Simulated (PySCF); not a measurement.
# SrGa: the SCF solver's settings, part 3 of 3

PySCF 2.14.0; each run moves one setting of the base script, with the edits that it forces.

### 5 DIIS space 12

Edit 3 changes DIIS space: default → 12.

input.py

```python
from pyscf import gto, scf
from pyscf.geomopt.geometric_solver import optimize

mol = gto.M(
    atom='Sr 0 0 0; Ga 0 0 2.915',
    basis='def2-svp',
    ecp={'Sr': 'def2-svp'},
    charge=0,
    spin=1,
    verbose=3,
)
mf = scf.UHF(mol)
mf.diis_space = 12
mf.kernel()
mol_eq = optimize(mf, maxsteps=30)
print('optimised geometry (angstrom)')
print(mol_eq.tostring('raw'))
print('orbital energies (hartree):', [e[max(0, n-3):n+3].round(4) for e, n in zip(mf.mo_energy, mol.nelec)])
```

Started as:

```bash
OMP_NUM_THREADS=1 python input.py
```

Output:

```text
converged SCF energy = -1953.29336943874  <S^2> = 0.78029546  2S+1 = 2.0300694
input.py

Current date and time:

#|     Arguments passed to driver run_optimizer():      |#
logIni                    <dir>
maxiter                   30
----------------------------------------------------------
Custom engine selected.
Bonds will be generated from interatomic distances less than 1.20 times sum of covalent radii
6 internal coordinates being used (instead of 6 Cartesians)
Internal coordinate system (atoms numbered from 1):
Distance 1-2
Translation-X 1-2
Translation-Y 1-2
Translation-Z 1-2
Rotation-A 1-2
Rotation-B 1-2
Rotation-C 1-2
> ===== Optimization Info: ====
> Job type: Energy minimization
> Maximum number of optimization cycles: 30
> Initial / maximum trust radius (Angstrom): 0.100 / 0.300
> Convergence Criteria:
> Will converge when all 5 criteria are reached:
>  |Delta-E| < 1.00e-06
>  RMS-Grad  < 3.00e-04
>  Max-Grad  < 4.50e-04
>  RMS-Disp  < 1.20e-03
>  Max-Disp  < 1.80e-03
> === End Optimization Info ===

Geometry optimization cycle 1
Cartesian coordinates (Angstrom)
 Atom        New coordinates             dX        dY        dZ
  Sr   0.000000   0.000000   0.000000    0.000000  0.000000  0.000000
  Ga   0.000000   0.000000   2.915000    0.000000  0.000000  0.000000

WARN: Mole.unit (angstrom) is changed to Bohr

converged SCF energy = -1953.29336943877  <S^2> = 0.78029423  2S+1 = 2.0300682
--------------- UHF_Scanner gradients ---------------
         x                y                z
0 Sr    -0.0000000000    -0.0000000000     0.0365076340
1 Ga     0.0000000000     0.0000000000    -0.0365076340
----------------------------------------------
cycle 1: E = -1953.29336944  dE = -1953.29  norm(grad) = 0.0516296
Step    0 : Gradient = 3.651e-02/3.651e-02 (rms/max) Energy = -1953.2933694388
Hessian Eigenvalues: 4.25760e-02 5.00000e-02 5.00000e-02 ... 5.00000e-02 5.00000e-02 5.00000e-02

Geometry optimization cycle 2
Cartesian coordinates (Angstrom)
 Atom        New coordinates             dX        dY        dZ
  Sr   0.000000   0.000000  -0.100000    0.000000  0.000000 -0.100000
  Ga  -0.000000  -0.000000   3.015000   -0.000000 -0.000000  0.100000
converged SCF energy = -1953.30370745512  <S^2> = 0.77845041  2S+1 = 2.0282509
--------------- UHF_Scanner gradients ---------------
         x                y                z
0 Sr    -0.0000000000    -0.0000000000     0.0196721528
1 Ga     0.0000000000     0.0000000000    -0.0196721528
----------------------------------------------
cycle 2: E = -1953.30370746  dE = -0.010338  norm(grad) = 0.0278206
Step    1 : Displace = 1.000e-01/1.000e-01 (rms/max) Trust = 1.000e-01 (=) Grad = 1.967e-02/1.967e-02 (rms/max) E (change) = -1953.3037074551 (-1.034e-02) Quality = 0.961
Hessian Eigenvalues: 4.45448e-02 5.00000e-02 5.00000e-02 ... 5.00000e-02 5.00000e-02 5.00000e-02

Geometry optimization cycle 3
Cartesian coordinates (Angstrom)
 Atom        New coordinates             dX        dY        dZ
  Sr   0.000000   0.000000  -0.216849    0.000000  0.000000 -0.116849
  Ga  -0.000000  -0.000000   3.131849   -0.000000 -0.000000  0.116849
converged SCF energy = -1953.3097301079  <S^2> = 0.77985428  2S+1 = 2.0296347
--------------- UHF_Scanner gradients ---------------
         x                y                z
0 Sr    -0.0000000000    -0.0000000000     0.0088209399
1 Ga     0.0000000000     0.0000000000    -0.0088209399
----------------------------------------------
cycle 3: E = -1953.30973011  dE = -0.00602265  norm(grad) = 0.0124747
Step    2 : Displace = 1.168e-01/1.168e-01 (rms/max) Trust = 1.414e-01 (+) Grad = 8.821e-03/8.821e-03 (rms/max) E (change) = -1953.3097301079 (-6.023e-03) Quality = 1.386
Hessian Eigenvalues: 2.45710e-02 5.00000e-02 5.00000e-02 ... 5.00000e-02 5.00000e-02 5.00000e-02

Geometry optimization cycle 4
Cartesian coordinates (Angstrom)
 Atom        New coordinates             dX        dY        dZ
  Sr   0.000000   0.000000  -0.311836    0.000000  0.000000 -0.094987
  Ga  -0.000000  -0.000000   3.226836   -0.000000 -0.000000  0.094987
converged SCF energy = -1953.3119862326  <S^2> = 0.78464421  2S+1 = 2.0343492
--------------- UHF_Scanner gradients ---------------
         x                y                z
0 Sr     0.0000000000    -0.0000000000     0.0042097862
1 Ga    -0.0000000000     0.0000000000    -0.0042097862
----------------------------------------------
cycle 4: E = -1953.31198623  dE = -0.00225612  norm(grad) = 0.00595354
Step    3 : Displace = 9.499e-02/9.499e-02 (rms/max) Trust = 2.000e-01 (+) Grad = 4.210e-03/4.210e-03 (rms/max) E (change) = -1953.3119862326 (-2.256e-03) Quality = 1.425
Hessian Eigenvalues: 1.28445e-02 5.00000e-02 5.00000e-02 ... 5.00000e-02 5.00000e-02 5.00000e-02

Geometry optimization cycle 5
Cartesian coordinates (Angstrom)
 Atom        New coordinates             dX        dY        dZ
  Sr   0.000000   0.000000  -0.398555    0.000000  0.000000 -0.086719
  Ga  -0.000000  -0.000000   3.313555   -0.000000 -0.000000  0.086719
converged SCF energy = -1953.31295088894  <S^2> = 0.7930913  2S+1 = 2.0426368
--------------- UHF_Scanner gradients ---------------
         x                y                z
0 Sr    -0.0000000000    -0.0000000000     0.0019046706
1 Ga     0.0000000000     0.0000000000    -0.0019046706
----------------------------------------------
cycle 5: E = -1953.31295089  dE = -0.000964656  norm(grad) = 0.00269361
Step    4 : Displace = 8.672e-02/8.672e-02 (rms/max) Trust = 2.828e-01 (+) Grad = 1.905e-03/1.905e-03 (rms/max) E (change) = -1953.3129508889 (-9.647e-04) Quality = 1.398
Hessian Eigenvalues: 7.03316e-03 5.00000e-02 5.00000e-02 ... 5.00000e-02 5.00000e-02 5.00000e-02

Geometry optimization cycle 6
Cartesian coordinates (Angstrom)
 Atom        New coordinates             dX        dY        dZ
  Sr   0.000000   0.000000  -0.470209    0.000000  0.000000 -0.071654
  Ga  -0.000000  -0.000000   3.385209   -0.000000 -0.000000  0.071654
converged SCF energy = -1953.31330775175  <S^2> = 0.80479392  2S+1 = 2.0540632
--------------- UHF_Scanner gradients ---------------
         x                y                z
0 Sr    -0.0000000000    -0.0000000000     0.0008254133
1 Ga     0.0000000000     0.0000000000    -0.0008254133
----------------------------------------------
cycle 6: E = -1953.31330775  dE = -0.000356863  norm(grad) = 0.00116731
Step    5 : Displace = 7.165e-02/7.165e-02 (rms/max) Trust = 3.000e-01 (+) Grad = 8.254e-04/8.254e-04 (rms/max) E (change) = -1953.3133077517 (-3.569e-04) Quality = 1.384
Hessian Eigenvalues: 3.98525e-03 5.00000e-02 5.00000e-02 ... 5.00000e-02 5.00000e-02 5.00000e-02

Geometry optimization cycle 7
Cartesian coordinates (Angstrom)
 Atom        New coordinates             dX        dY        dZ
  Sr   0.000000   0.000000  -0.525010    0.000000  0.000000 -0.054801
  Ga  -0.000000  -0.000000   3.440010   -0.000000 -0.000000  0.054801
converged SCF energy = -1953.31342200551  <S^2> = 0.81940874  2S+1 = 2.0682444
--------------- UHF_Scanner gradients ---------------
         x                y                z
0 Sr    -0.0000000000    -0.0000000000     0.0003123974
1 Ga     0.0000000000     0.0000000000    -0.0003123974
----------------------------------------------
cycle 7: E = -1953.31342201  dE = -0.000114254  norm(grad) = 0.000441797
Step    6 : Displace = 5.480e-02/5.480e-02 (rms/max) Trust = 3.000e-01 (=) Grad = 3.124e-04/3.124e-04 (rms/max) E (change) = -1953.3134220055 (-1.143e-04) Quality = 1.337
Hessian Eigenvalues: 2.47694e-03 5.00000e-02 5.00000e-02 ... 5.00000e-02 5.00000e-02 5.00000e-02

Geometry optimization cycle 8
Cartesian coordinates (Angstrom)
 Atom        New coordinates             dX        dY        dZ
  Sr   0.000000   0.000000  -0.558380    0.000000  0.000000 -0.033371
  Ga  -0.000000  -0.000000   3.473380   -0.000000 -0.000000  0.033371
converged SCF energy = -1953.31344640264  <S^2> = 0.83396168  2S+1 = 2.0822696
--------------- UHF_Scanner gradients ---------------
         x                y                z
0 Sr    -0.0000000000    -0.0000000000     0.0000812539
1 Ga     0.0000000000     0.0000000000    -0.0000812539
----------------------------------------------
cycle 8: E = -1953.3134464  dE = -2.43971e-05  norm(grad) = 0.00011491
Step    7 : Displace = 3.337e-02/3.337e-02 (rms/max) Trust = 3.000e-01 (=) Grad = 8.125e-05/8.125e-05 (rms/max) E (change) = -1953.3134464026 (-2.440e-05) Quality = 1.238
Hessian Eigenvalues: 1.83269e-03 5.00000e-02 5.00000e-02 ... 5.00000e-02 5.00000e-02 5.00000e-02

Geometry optimization cycle 9
Cartesian coordinates (Angstrom)
 Atom        New coordinates             dX        dY        dZ
  Sr   0.000000   0.000000  -0.570111    0.000000  0.000000 -0.011731
  Ga  -0.000000  -0.000000   3.485111   -0.000000 -0.000000  0.011731
converged SCF energy = -1953.31344834131  <S^2> = 0.84143273  2S+1 = 2.0894332
--------------- UHF_Scanner gradients ---------------
         x                y                z
0 Sr    -0.0000000000    -0.0000000000     0.0000062636
1 Ga     0.0000000000     0.0000000000    -0.0000062636
----------------------------------------------
cycle 9: E = -1953.31344834  dE = -1.93867e-06  norm(grad) = 8.8581e-06
Step    8 : Displace = 1.173e-02/1.173e-02 (rms/max) Trust = 3.000e-01 (=) Grad = 6.264e-06/6.264e-06 (rms/max) E (change) = -1953.3134483413 (-1.939e-06) Quality = 1.076
Hessian Eigenvalues: 1.69141e-03 5.00000e-02 5.00000e-02 ... 5.00000e-02 5.00000e-02 5.00000e-02

Geometry optimization cycle 10
Cartesian coordinates (Angstrom)
 Atom        New coordinates             dX        dY        dZ
  Sr   0.000000   0.000000  -0.571091    0.000000  0.000000 -0.000980
  Ga  -0.000000  -0.000000   3.486091   -0.000000 -0.000000  0.000980
converged SCF energy = -1953.31344836193  <S^2> = 0.84125657  2S+1 = 2.0892645
--------------- UHF_Scanner gradients ---------------
         x                y                z
0 Sr     0.0000000000    -0.0000000000     0.0000033125
1 Ga    -0.0000000000     0.0000000000    -0.0000033125
----------------------------------------------
cycle 10: E = -1953.31344836  dE = -2.06226e-08  norm(grad) = 4.68463e-06
Step    9 : Displace = 9.798e-04/9.798e-04 (rms/max) Trust = 3.000e-01 (=) Grad = 3.313e-06/3.313e-06 (rms/max) E (change) = -1953.3134483619 (-2.062e-08) Quality = 1.778
Hessian Eigenvalues: 1.69141e-03 5.00000e-02 5.00000e-02 ... 5.00000e-02 5.00000e-02 5.00000e-02
Converged! =D

    #| If this code has benefited your research, please support us by citing: |#
    #| Wang, L.-P.; Song, C.C. (2016) "Geometry optimization made simple with |#
    #| translation and rotation coordinates", J. Chem, Phys. 144, 214108.     |#
    #|                                     |#
optimised geometry (angstrom)
Sr          0.00000000        0.00000000       -0.57109090
Ga         -0.00000000       -0.00000000        3.48609090
orbital energies (hartree): [array([-0.4645, -0.217 , -0.1794,  0.0012,  0.0115,  0.0373]), array([-1.0972, -0.4158, -0.1744,  0.0082,  0.0102,  0.0313])]
```

Run time: 17 s. Hardware: 1 thread of Intel Xeon 6975P-C, shared host.

Outcome: at the starting geometry E(SCF) = -1953.293369 Eh (no change), ⟨S²⟩ = 0.780, optimised bond 4.057 Å in 10 steps (a long, weak bond or none); the optimisation lowers the energy by 0.546 eV.

Step by step:

```tsv
step	energy from step 1 (hartree)
1	0.000000
2	-0.010338
3	-0.016361
4	-0.018617
5	-0.019581
6	-0.019938
7	-0.020053
8	-0.020077
9	-0.020079
10	-0.020079
```

The bond:

```tsv
bond	before (Å)	after (Å)	change (Å)
Sr1–Ga2	2.915	4.057	+1.142
```

### 6 Damping 0.8

Edit 4 changes damping: none → 0.8.

input.py

```python
from pyscf import gto, scf
from pyscf.geomopt.geometric_solver import optimize

mol = gto.M(
    atom='Sr 0 0 0; Ga 0 0 2.915',
    basis='def2-svp',
    ecp={'Sr': 'def2-svp'},
    charge=0,
    spin=1,
    verbose=3,
)
mf = scf.UHF(mol)
mf.damp = 0.8
mf.diis_start_cycle = 8
mf.kernel()
mol_eq = optimize(mf, maxsteps=30)
print('optimised geometry (angstrom)')
print(mol_eq.tostring('raw'))
print('orbital energies (hartree):', [e[max(0, n-3):n+3].round(4) for e, n in zip(mf.mo_energy, mol.nelec)])
```

Started as:

```bash
OMP_NUM_THREADS=1 python input.py
```

Output:

```text
converged SCF energy = -1953.21373117526  <S^2> = 0.86290543  2S+1 = 2.1098867
input.py

Current date and time:

#|     Arguments passed to driver run_optimizer():      |#
logIni                    <dir>
maxiter                   30
----------------------------------------------------------
Custom engine selected.
Bonds will be generated from interatomic distances less than 1.20 times sum of covalent radii
6 internal coordinates being used (instead of 6 Cartesians)
Internal coordinate system (atoms numbered from 1):
Distance 1-2
Translation-X 1-2
Translation-Y 1-2
Translation-Z 1-2
Rotation-A 1-2
Rotation-B 1-2
Rotation-C 1-2
> ===== Optimization Info: ====
> Job type: Energy minimization
> Maximum number of optimization cycles: 30
> Initial / maximum trust radius (Angstrom): 0.100 / 0.300
> Convergence Criteria:
> Will converge when all 5 criteria are reached:
>  |Delta-E| < 1.00e-06
>  RMS-Grad  < 3.00e-04
>  Max-Grad  < 4.50e-04
>  RMS-Disp  < 1.20e-03
>  Max-Disp  < 1.80e-03
> === End Optimization Info ===

Geometry optimization cycle 1
Cartesian coordinates (Angstrom)
 Atom        New coordinates             dX        dY        dZ
  Sr   0.000000   0.000000   0.000000    0.000000  0.000000  0.000000
  Ga   0.000000   0.000000   2.915000    0.000000  0.000000  0.000000

WARN: Mole.unit (angstrom) is changed to Bohr

converged SCF energy = -1953.21373118118  <S^2> = 0.86287738  2S+1 = 2.1098601
--------------- UHF_Scanner gradients ---------------
         x                y                z
0 Sr    -0.0000007830    -0.0000036617    -0.0188683410
1 Ga     0.0000007830     0.0000036617     0.0188683410
----------------------------------------------
cycle 1: E = -1953.21373118  dE = -1953.21  norm(grad) = 0.0266839
Step    0 : Gradient = 1.887e-02/1.887e-02 (rms/max) Energy = -1953.2137311812
Hessian Eigenvalues: 4.25760e-02 5.00000e-02 5.00000e-02 ... 5.00000e-02 5.00000e-02 5.00000e-02

Geometry optimization cycle 2
Cartesian coordinates (Angstrom)
 Atom        New coordinates             dX        dY        dZ
  Sr   0.000015   0.000070   0.100000    0.000015  0.000070  0.100000
  Ga  -0.000015  -0.000070   2.815000   -0.000015 -0.000070 -0.100000
converged SCF energy = -1953.21780963771  <S^2> = 0.78742389  2S+1 = 2.0370802
--------------- UHF_Scanner gradients ---------------
         x                y                z
0 Sr     0.0000009765     0.0000023419     0.0003814116
1 Ga    -0.0000009765    -0.0000023419    -0.0003814116
----------------------------------------------
cycle 2: E = -1953.21780964  dE = -0.00407846  norm(grad) = 0.000539409
Step    1 : Displace = 1.000e-01/1.000e-01 (rms/max) Trust = 1.000e-01 (=) Grad = 3.814e-04/3.814e-04 (rms/max) E (change) = -1953.2178096377 (-4.078e-03) Quality = 0.997
Hessian Eigenvalues: 4.99997e-02 5.00000e-02 5.00000e-02 ... 5.00000e-02 5.00000e-02 5.09329e-02

Geometry optimization cycle 3
Cartesian coordinates (Angstrom)
 Atom        New coordinates             dX        dY        dZ
  Sr  -0.000005   0.000023   0.098019   -0.000020 -0.000047 -0.001981
  Ga   0.000005  -0.000023   2.816981    0.000020  0.000047  0.001981
converged SCF energy = -1953.21781054503  <S^2> = 0.7877673  2S+1 = 2.0374173
--------------- UHF_Scanner gradients ---------------
         x                y                z
0 Sr    -0.0000014155     0.0000000161    -0.0001423907
1 Ga     0.0000014155    -0.0000000161     0.0001423907
----------------------------------------------
cycle 3: E = -1953.21781055  dE = -9.07315e-07  norm(grad) = 0.000201381
Step    2 : Displace = 1.981e-03/1.981e-03 (rms/max) Trust = 1.414e-01 (+) Grad = 1.424e-04/1.424e-04 (rms/max) E (change) = -1953.2178105450 (-9.073e-07) Quality = 0.635
Hessian Eigenvalues: 4.99954e-02 4.99998e-02 5.00000e-02 ... 5.00000e-02 5.00000e-02 6.99525e-02

Geometry optimization cycle 4
Cartesian coordinates (Angstrom)
 Atom        New coordinates             dX        dY        dZ
  Sr   0.000016   0.000022   0.098557    0.000021 -0.000001  0.000539
  Ga  -0.000016  -0.000022   2.816443   -0.000021  0.000001 -0.000539
converged SCF energy = -1953.21781068603  <S^2> = 0.78777486  2S+1 = 2.0374247
--------------- UHF_Scanner gradients ---------------
         x                y                z
0 Sr     0.0000009062    -0.0000003830     0.0000011355
1 Ga    -0.0000009062     0.0000003830    -0.0000011355
----------------------------------------------
cycle 4: E = -1953.21781069  dE = -1.41001e-07  norm(grad) = 2.12476e-06
Step    3 : Displace = 5.386e-04/5.386e-04 (rms/max) Trust = 1.414e-01 (=) Grad = 1.502e-06/1.502e-06 (rms/max) E (change) = -1953.2178106860 (-1.410e-07) Quality = 0.973
Hessian Eigenvalues: 4.99954e-02 4.99998e-02 5.00000e-02 ... 5.00000e-02 5.00000e-02 6.99525e-02
Converged! =D

    #| If this code has benefited your research, please support us by citing: |#
    #| Wang, L.-P.; Song, C.C. (2016) "Geometry optimization made simple with |#
    #| translation and rotation coordinates", J. Chem, Phys. 144, 214108.     |#
    #|                                     |#
optimised geometry (angstrom)
Sr          0.00001630        0.00002220        0.09855720
Ga         -0.00001630       -0.00002220        2.81644280
orbital energies (hartree): [array([-0.4029, -0.1655, -0.1397, -0.0442,  0.0161,  0.0213]), array([-1.1133, -0.3581, -0.1173, -0.0446,  0.0164,  0.0218])]
```

It took 8.3 s on 1 thread of Intel Xeon 6975P-C, shared host.

Outcome: at the starting geometry E(SCF) = -1953.213731 Eh (+2.1671 eV from the base), ⟨S²⟩ = 0.863, optimised bond 2.718 Å in 4 steps; the optimisation lowers the energy by 0.111 eV.

The script also starts DIIS later, which adds to the count of cycles.

The steps of the relaxation:

```tsv
step	energy from step 1 (hartree)
1	0.000000
2	-0.004078
3	-0.004079
4	-0.004080
```

The bond:

```tsv
bond	before (Å)	after (Å)	change (Å)
Sr1–Ga2	2.915	2.718	-0.197
```

### 7 Side by side

What follows sums up all 3 parts.

```tsv
run	E(SCF) (hartree)	from base (eV)	after the SCF
base	-1953.293369	0	bond 4.057 Å, -0.546 eV
initial guess chk	-1953.293369	0.0000	bond 4.057 Å, -0.546 eV
initial guess core	-1953.293369	0.0000	bond 4.057 Å, -0.546 eV
DIIS space 12	-1953.293369	0.0000	bond 4.057 Å, -0.546 eV
damping 0.8	-1953.213731	+2.1671	bond 2.718 Å, -0.111 eV
```

SCF columns refer to the geometry typed in the script.

Wall time on 1 thread of Intel Xeon 6975P-C, shared host, start-up included: base 17 s; initial guess chk 16 s; initial guess core 16 s; DIIS space 12 17 s; damping 0.8 8.3 s.

No change of the SCF energy comes from initial guess chk or initial guess core or DIIS space 12. PySCF falls back to minao for a guess that it doesn't know or can't read, so that run repeats the base. With damping 0.8 the SCF ends in another solution, 2.17 eV higher: the path to self-consistency decides the state here.
